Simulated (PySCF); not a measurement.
# C₅H₁₂N₂Si₂: vibronic structure

What do calculations give for the vibronic structure of C₅H₁₂N₂Si₂ (`C[SiH](C)n1ccc([SiH3])n1`)?

Programs: PySCF 2.14.0, with routines of our own; each step states its level. All values are computed. Atoms count from 0.

### 1 The starting structure

21 atoms, charge 0, multiplicity 1; geometry from: GFN2-xTB.

### 2 Vibronic structure: TDDFT HF/6-31G*

Job settings and geometry (Å):

```
{"job": {"kind": "vib", "xc": "HF", "basis": "6-31G*", "tda": false}, "charge": 0, "multiplicity": 1}
C     -2.710794    -1.391309    -0.288504
Si    -1.788773     0.093660     0.458687
C     -1.993952     1.678187    -0.549806
N     -0.065331    -0.285143     0.423065
C      0.584171    -1.401185     0.838826
C      1.920219    -1.210148     0.632088
C      2.019656     0.086258     0.070200
Si     3.547006     1.022029    -0.469520
N      0.816252     0.614755    -0.040583
H     -2.582983    -2.288510     0.310762
H     -3.775765    -1.192828    -0.353367
H     -2.355894    -1.614150    -1.291512
H     -2.149852     0.264628     1.876011
H     -1.771071     1.508339    -1.599230
H     -1.312674     2.444996    -0.195953
H     -3.006967     2.061735    -0.478587
H      0.038814    -2.230357     1.242864
H      2.726023    -1.884802     0.840829
H      4.455197     0.072651    -1.125132
H      4.223733     1.576853     0.709239
H      3.174067     2.091285    -1.392038
```

Method: TDDFT HF/6-31G* vertical-gradient vibronic structure (displaced harmonic oscillators, Condon), gas phase.

The run is started by

```
$ OMP_NUM_THREADS=1 python excited_run.py task.json out
```

The driver reads the jobs from task.json and runs them one after another.

The log of the run:

```text
final grid: 78632 points
cycle   1  E = -882.9558010332  dE =  1.952e+00  |g| = 5.214e-01  |ddm| = 4.155e+00
cycle   2  E = -883.0512564322  dE = -9.546e-02  |g| = 2.130e-01  |ddm| = 8.045e-01
cycle   3  E = -883.0619293882  dE = -1.067e-02  |g| = 1.059e-01  |ddm| = 3.123e-01
cycle   4  E = -883.0651432224  dE = -3.214e-03  |g| = 1.745e-02  |ddm| = 1.377e-01
cycle   5  E = -883.0652682741  dE = -1.251e-04  |g| = 6.723e-03  |ddm| = 3.038e-02
cycle   6  E = -883.0652941443  dE = -2.587e-05  |g| = 2.951e-03  |ddm| = 1.246e-02
cycle   7  E = -883.0653027062  dE = -8.562e-06  |g| = 1.582e-03  |ddm| = 7.837e-03
cycle   8  E = -883.0653044844  dE = -1.778e-06  |g| = 5.363e-04  |ddm| = 3.635e-03
cycle   9  E = -883.0653047790  dE = -2.946e-07  |g| = 1.415e-04  |ddm| = 1.709e-03
cycle  10  E = -883.0653047950  dE = -1.596e-08  |g| = 5.415e-05  |ddm| = 3.737e-04
cycle  11  E = -883.0653047971  dE = -2.124e-09  |g| = 2.131e-05  |ddm| = 1.285e-04
cycle  12  E = -883.0653047975  dE = -3.733e-10  |g| = 7.483e-06  |ddm| = 5.354e-05
converged SCF energy = -883.0653047975

Singlet excitations (eV, f): 6.936 (0.0348)  7.134 (0.0057)  7.321 (0.2961)  8.746 (0.6127)  8.970 (0.0301)  9.063 (0.1836)

State S1  6.9359 eV  f = 0.03481  H->L 0.62, H->L+5 0.10, H-1->L 0.09
  relaxed dipole 2.764 D, largest gradient of the excitation energy 0.0995 Eh/bohr
  mode    cm-1        S   lambda/meV  Raman
   39   1387.4    1.9152     329.4   1.000
   40   1415.5    0.6327     111.0   0.344
   35   1224.2    0.4055      61.5   0.165
   12    407.1    0.6013      30.3   0.027
   34   1107.9    0.1526      21.0   0.051
   32    972.2    0.1608      19.4   0.041
   19    658.8    0.1348      11.0   0.016
   45   1517.6    0.0259       4.9   0.016
    7    155.9    0.2440       4.7   0.002
   15    545.9    0.0661       4.5   0.005
    3     80.8    0.4328       4.3   0.001
   13    513.2    0.0625       4.0   0.004
  reorganisation energy 0.6283 eV, total S 5.376, 0-0 6.3076 eV
  absorption maximum 6.842 eV, width 0.642 eV

State S3  7.3209 eV  f = 0.29608  H-1->L 0.66, H->L 0.11
  relaxed dipole 2.950 D, largest gradient of the excitation energy 0.0729 Eh/bohr
  mode    cm-1        S   lambda/meV  Raman
   40   1415.5    0.4020      70.5   1.000
   39   1387.4    0.3985      68.5   0.952
   32    972.2    0.3517      42.4   0.413
   33   1067.5    0.2684      35.5   0.380
   45   1517.6    0.1625      30.6   0.465
   31    953.9    0.1868      22.1   0.211
   35   1224.2    0.1172      17.8   0.218
    3     80.8    1.0911      10.9   0.009
   14    530.7    0.0914       6.0   0.032
   12    407.1    0.1078       5.4   0.022
    8    168.6    0.2386       5.0   0.008
   36   1297.4    0.0229       3.7   0.048
  reorganisation energy 0.3423 eV, total S 4.142, 0-0 6.9787 eV
  absorption maximum 7.167 eV, width 0.540 eV

State S4  8.7462 eV  f = 0.61265  H->L+4 0.22, H->L+3 0.21, H->L+5 0.15
  relaxed dipole 4.590 D, largest gradient of the excitation energy 0.1103 Eh/bohr
  mode    cm-1        S   lambda/meV  Raman
   40   1415.5    1.8107     317.8   1.000
   39   1387.4    0.4546      78.2   0.241
   45   1517.6    0.2382      44.8   0.151
   12    407.1    0.6260      31.6   0.029
   24    796.7    0.2971      29.3   0.052
   14    530.7    0.3197      21.0   0.025
   33   1067.5    0.1508      20.0   0.047
   34   1107.9    0.0908      12.5   0.031
   22    775.4    0.0780       7.5   0.013
   57   3171.3    0.0139       5.5   0.039
   32    972.2    0.0440       5.3   0.011
   30    858.0    0.0330       3.5   0.007
  reorganisation energy 0.6072 eV, total S 4.649, 0-0 8.1389 eV
  absorption maximum 8.667 eV, width 0.730 eV

State T1  3.9565 eV  f = 0.00000  H->L 0.44, H-1->L 0.21, H->L+5 0.11
  relaxed dipole 1.917 D, largest gradient of the excitation energy 0.1231 Eh/bohr
  mode    cm-1        S   lambda/meV  Raman
   39   1387.4    2.7603     474.8   1.000
   40   1415.5    0.6990     122.7   0.264
   45   1517.6    0.4037      76.0   0.175
   34   1107.9    0.2281      31.3   0.053
   12    407.1    0.4467      22.5   0.014
   35   1224.2    0.0525       8.0   0.015
    7    155.9    0.3283       6.3   0.002
   15    545.9    0.0932       6.3   0.005
   18    654.4    0.0493       4.0   0.004
    4     84.1    0.2805       2.9   0.000
   19    658.8    0.0345       2.8   0.003
    5     89.2    0.2310       2.6   0.000
  reorganisation energy 0.7753 eV, total S 6.007, 0-0 3.1812 eV
  absorption maximum 3.897 eV, width 0.774 eV
```

Run time: 68 s. Hardware: 1 thread of Arm Neoverse N1, shared host; peak memory 0.78 GiB.

The fields below are evaluated on a grid from the run's orbitals.

Frontier orbitals at HF/6-31G*, with the share of their density that lies nearest to each atom:

| orbital | energy (eV) | lies on |
| --- | --- | --- |
| HOMO | -9.24 | C4, C5 about 29 % each; N8 27 % |
| LUMO | 4.22 | N8 22 %; C6 15 %; N3 11 % |

ELF in a plane through or near 10 of the atoms.

Ten even steps from '0' (0.00) to '9' (1.00):
```
0000000000000000000000000000
0000000000000000000000000000
0000000000000000000000000000
0000000000000036413761000000
0000003540000189959997000000
0000004651000079959998000000
0000124540066007638984000000
0004783110189703897300000000
0004891044277701556200000000
0002681198661756180311200000
0000131384154359135835720000
0000000027922865248635620000
0000000025165361025532200000
0000000399286285007972000000
0000001899733999208983000000
0000001899601999304751000000
0000000167100587000000000000
0000000000000000000000000000
0000000000000000000000000000
0000000000000000000000000000
```
The map spans 14.1 Å across and 10.2 Å up, centred on the molecule. Atoms in the plane (x, y in Å): Si1 (1.8, 0.2), C2 (1.8, 2.0), N3 (0.1, -0.4), C4 (-0.4, -1.7), C5 (-1.8, -1.6), C6 (-2.0, -0.2), N8 (-0.9, 0.5), H15 (2.7, 2.4), H16 (0.2, -2.5), H17 (-2.5, -2.4).

log10 of the density (e/Å³) in the same plane.

Values, 10 rows by 14 columns:
```
-4.0 -4.0 -4.0 -4.0 -4.0 -4.0 -4.0 -4.0 -4.0 -4.0 -4.0 -4.0 -4.0 -4.0
-4.0 -4.0 -4.0 -3.8 -3.9 -4.0 -4.0 -2.9 -2.3 -2.4 -2.9 -4.0 -4.0 -4.0
-4.0 -4.0 -2.9 -2.0 -2.1 -3.1 -2.9 -1.3 -0.3 -0.4 -1.1 -2.9 -4.0 -4.0
-4.0 -3.0 -1.7 -0.9 -1.2 -1.7 -1.2 -1.2  0.1  0.1 -1.1 -2.9 -4.0 -4.0
-4.0 -2.4 -0.8 -0.1 -0.6 -0.5  0.5 -0.8 -0.3 -0.4 -1.6 -2.7 -4.0 -4.0
-4.0 -2.8 -1.4 -0.9 -0.2  0.3  0.0  1.6 -0.2 -0.2 -0.8 -1.5 -3.0 -4.0
-4.0 -3.7 -2.6 -2.0 -0.7  0.5  0.2  0.1 -1.2 -0.6 -0.7 -1.7 -3.2 -4.0
-4.0 -4.0 -4.0 -2.2 -0.3 -0.3 -0.4  0.2 -1.4 -1.3 -1.4 -2.7 -4.0 -4.0
-4.0 -4.0 -4.0 -3.1 -1.9 -1.9 -2.1 -1.5 -2.4 -2.9 -3.0 -4.0 -4.0 -4.0
-4.0 -4.0 -4.0 -4.0 -3.9 -3.9 -4.0 -3.6 -4.0 -4.0 -4.0 -4.0 -4.0 -4.0
```
The map spans 14.1 Å across and 10.2 Å up, centred on the molecule. Atoms in the plane (x, y in Å): Si1 (1.8, 0.2), C2 (1.8, 2.0), N3 (0.1, -0.4), C4 (-0.4, -1.7), C5 (-1.8, -1.6), C6 (-2.0, -0.2), N8 (-0.9, 0.5), H15 (2.7, 2.4), H16 (0.2, -2.5), H17 (-2.5, -2.4).

On the surface of density 0.002 e/bohr³ the electrostatic potential runs from -1.49 V near N8 to 1.41 V near H16.

### 3 Vibronic structure: TDDFT CAM-B3LYP/pcseg-0

Settings changed since step 2:

```diff
@@ -1,2 +1,2 @@
-{"job": {"kind": "vib", "xc": "HF", "basis": "6-31G*", "tda": false}, "charge": 0, "multiplicity": 1}
+{"job": {"kind": "vib", "xc": "CAM-B3LYP", "basis": "pcseg-0", "tda": false, "fwhm_ev": 0.15, "grid": 0, "scf": {"max_cycle": 88}, "maxiter": 30}, "charge": 0, "multiplicity": 1}
 C     -2.710794    -1.391309    -0.288504
```

Method: TDDFT CAM-B3LYP/pcseg-0 vertical-gradient vibronic structure (displaced harmonic oscillators, Condon), gas phase.

The log of the run:

```text
final grid: 18248 points
cycle   1  E = -884.4959002500  dE =  1.315e+00  |g| = 3.869e-01  |ddm| = 4.738e+00
cycle   2  E = -884.5090667889  dE = -1.317e-02  |g| = 3.681e-01  |ddm| = 9.879e-01
cycle   3  E = -884.5389877210  dE = -2.992e-02  |g| = 8.117e-02  |ddm| = 4.564e-01
cycle   4  E = -884.5402820011  dE = -1.294e-03  |g| = 3.209e-02  |ddm| = 1.091e-01
cycle   5  E = -884.5405134233  dE = -2.314e-04  |g| = 4.938e-03  |ddm| = 4.040e-02
cycle   6  E = -884.5405200188  dE = -6.596e-06  |g| = 1.447e-03  |ddm| = 8.561e-03
cycle   7  E = -884.5405206217  dE = -6.029e-07  |g| = 9.212e-04  |ddm| = 2.576e-03
cycle   8  E = -884.5405208242  dE = -2.024e-07  |g| = 2.336e-04  |ddm| = 1.437e-03
cycle   9  E = -884.5405208480  dE = -2.380e-08  |g| = 1.144e-04  |ddm| = 5.089e-04
cycle  10  E = -884.5405208522  dE = -4.197e-09  |g| = 2.944e-05  |ddm| = 2.524e-04
cycle  11  E = -884.5405208525  dE = -2.922e-10  |g| = 9.078e-06  |ddm| = 5.467e-05
converged SCF energy = -884.5405208525

Singlet excitations (eV, f): 6.342 (0.0068)  6.894 (0.1804)  7.279 (0.0723)  7.973 (0.0111)  8.161 (0.3068)  8.216 (0.0301)

State S1  6.3422 eV  f = 0.00683  H-2->L 0.94
  relaxed dipole 2.200 D, largest gradient of the excitation energy 0.1130 Eh/bohr
  mode    cm-1        S   lambda/meV  Raman
   36   1297.4    1.0602     170.5   1.000
   32    972.2    1.2878     155.2   0.682
   12    407.1    2.3335     117.8   0.217
   45   1517.6    0.2965      55.8   0.383
   33   1067.5    0.3619      47.9   0.231
   39   1387.4    0.2129      36.6   0.230
    7    155.9    0.8614      16.6   0.012
   35   1224.2    0.0971      14.7   0.082
    8    168.6    0.6517      13.6   0.010
   31    953.9    0.1121      13.3   0.057
    5     89.2    1.0984      12.1   0.005
   34   1107.9    0.0821      11.3   0.056
  reorganisation energy 0.7239 eV, total S 9.729, 0-0 5.6183 eV
  absorption maximum 6.290 eV, width 0.726 eV

State S2  6.8936 eV  f = 0.18037  H-1->L 0.45, H->L 0.40
  relaxed dipole 2.950 D, largest gradient of the excitation energy 0.0688 Eh/bohr
  mode    cm-1        S   lambda/meV  Raman
   35   1224.2    0.9202     139.7   1.000
   40   1415.5    0.4022      70.6   0.584
   33   1067.5    0.2886      38.2   0.238
   31    953.9    0.2150      25.4   0.142
   39   1387.4    0.1014      17.4   0.142
   36   1297.4    0.0772      12.4   0.094
   32    972.2    0.0968      11.7   0.066
   12    407.1    0.1524       7.7   0.018
    8    168.6    0.3086       6.5   0.006
   34   1107.9    0.0259       3.6   0.023
   14    530.7    0.0482       3.2   0.010
   19    658.8    0.0363       3.0   0.011
  reorganisation energy 0.3678 eV, total S 3.372, 0-0 6.5258 eV
  absorption maximum 6.842 eV, width 0.554 eV

State S5  8.1612 eV  f = 0.30676  H-1->L+1 0.58, H->L+1 0.20
  relaxed dipole 3.045 D, largest gradient of the excitation energy 0.0834 Eh/bohr
  mode    cm-1        S   lambda/meV  Raman
   40   1415.5    0.5102      89.5   1.000
   14    530.7    1.3516      88.9   0.372
   39   1387.4    0.3462      59.6   0.652
   22    775.4    0.6070      58.4   0.357
   35   1224.2    0.3226      49.0   0.473
    9    181.0    0.9360      21.0   0.030
   15    545.9    0.3056      20.7   0.089
   45   1517.6    0.1024      19.3   0.231
   32    972.2    0.1594      19.2   0.147
   12    407.1    0.3595      18.1   0.058
   18    654.4    0.1804      14.6   0.076
   33   1067.5    0.1049      13.9   0.117
  reorganisation energy 0.6022 eV, total S 8.721, 0-0 7.5590 eV
  absorption maximum 8.105 eV, width 0.646 eV

State T1  4.7571 eV  f = 0.00000  H->L 0.69, H-1->L 0.18
  relaxed dipole 2.097 D, largest gradient of the excitation energy 0.0982 Eh/bohr
  mode    cm-1        S   lambda/meV  Raman
   39   1387.4    2.5731     442.6   1.000
   40   1415.5    0.4861      85.3   0.197
   34   1107.9    0.2494      34.3   0.062
   35   1224.2    0.1661      25.2   0.050
   12    407.1    0.3490      17.6   0.012
   45   1517.6    0.0815      15.3   0.038
   32    972.2    0.0526       6.3   0.010
    7    155.9    0.2912       5.6   0.001
   18    654.4    0.0528       4.3   0.005
   19    658.8    0.0520       4.2   0.005
   15    545.9    0.0531       3.6   0.003
   13    513.2    0.0522       3.3   0.003
  reorganisation energy 0.6659 eV, total S 5.093, 0-0 4.0912 eV
  absorption maximum 4.643 eV, width 0.786 eV
```

It took 58 s on 1 thread of Arm Neoverse N1, shared host; peak memory 0.89 GiB.

The run ended normally, but its values are not to be used for the molecule: grid level 0 is too coarse.

### 4 Summary of results

```
                                                                                 quantity                               value
S1: vertical, reorganisation, 0-0, total S (step 2, TDDFT HF/6-31G*, modes from GFN2-xTB)            6.94, 0.63, 6.31 eV; 5.4
S3: vertical, reorganisation, 0-0, total S (step 2, TDDFT HF/6-31G*, modes from GFN2-xTB)            7.32, 0.34, 6.98 eV; 4.1
S4: vertical, reorganisation, 0-0, total S (step 2, TDDFT HF/6-31G*, modes from GFN2-xTB)            8.75, 0.61, 8.14 eV; 4.6
                                                    surface potential, least and greatest                  -1.49 V and 1.41 V
                                                                                     runs  0 failed, 1 ended on unsound input
```

What this shows: The vibronic model keeps the ground-state modes (from xTB) and shifts them along the gradient alone, so it can miss much of the relaxation that a full optimisation finds.
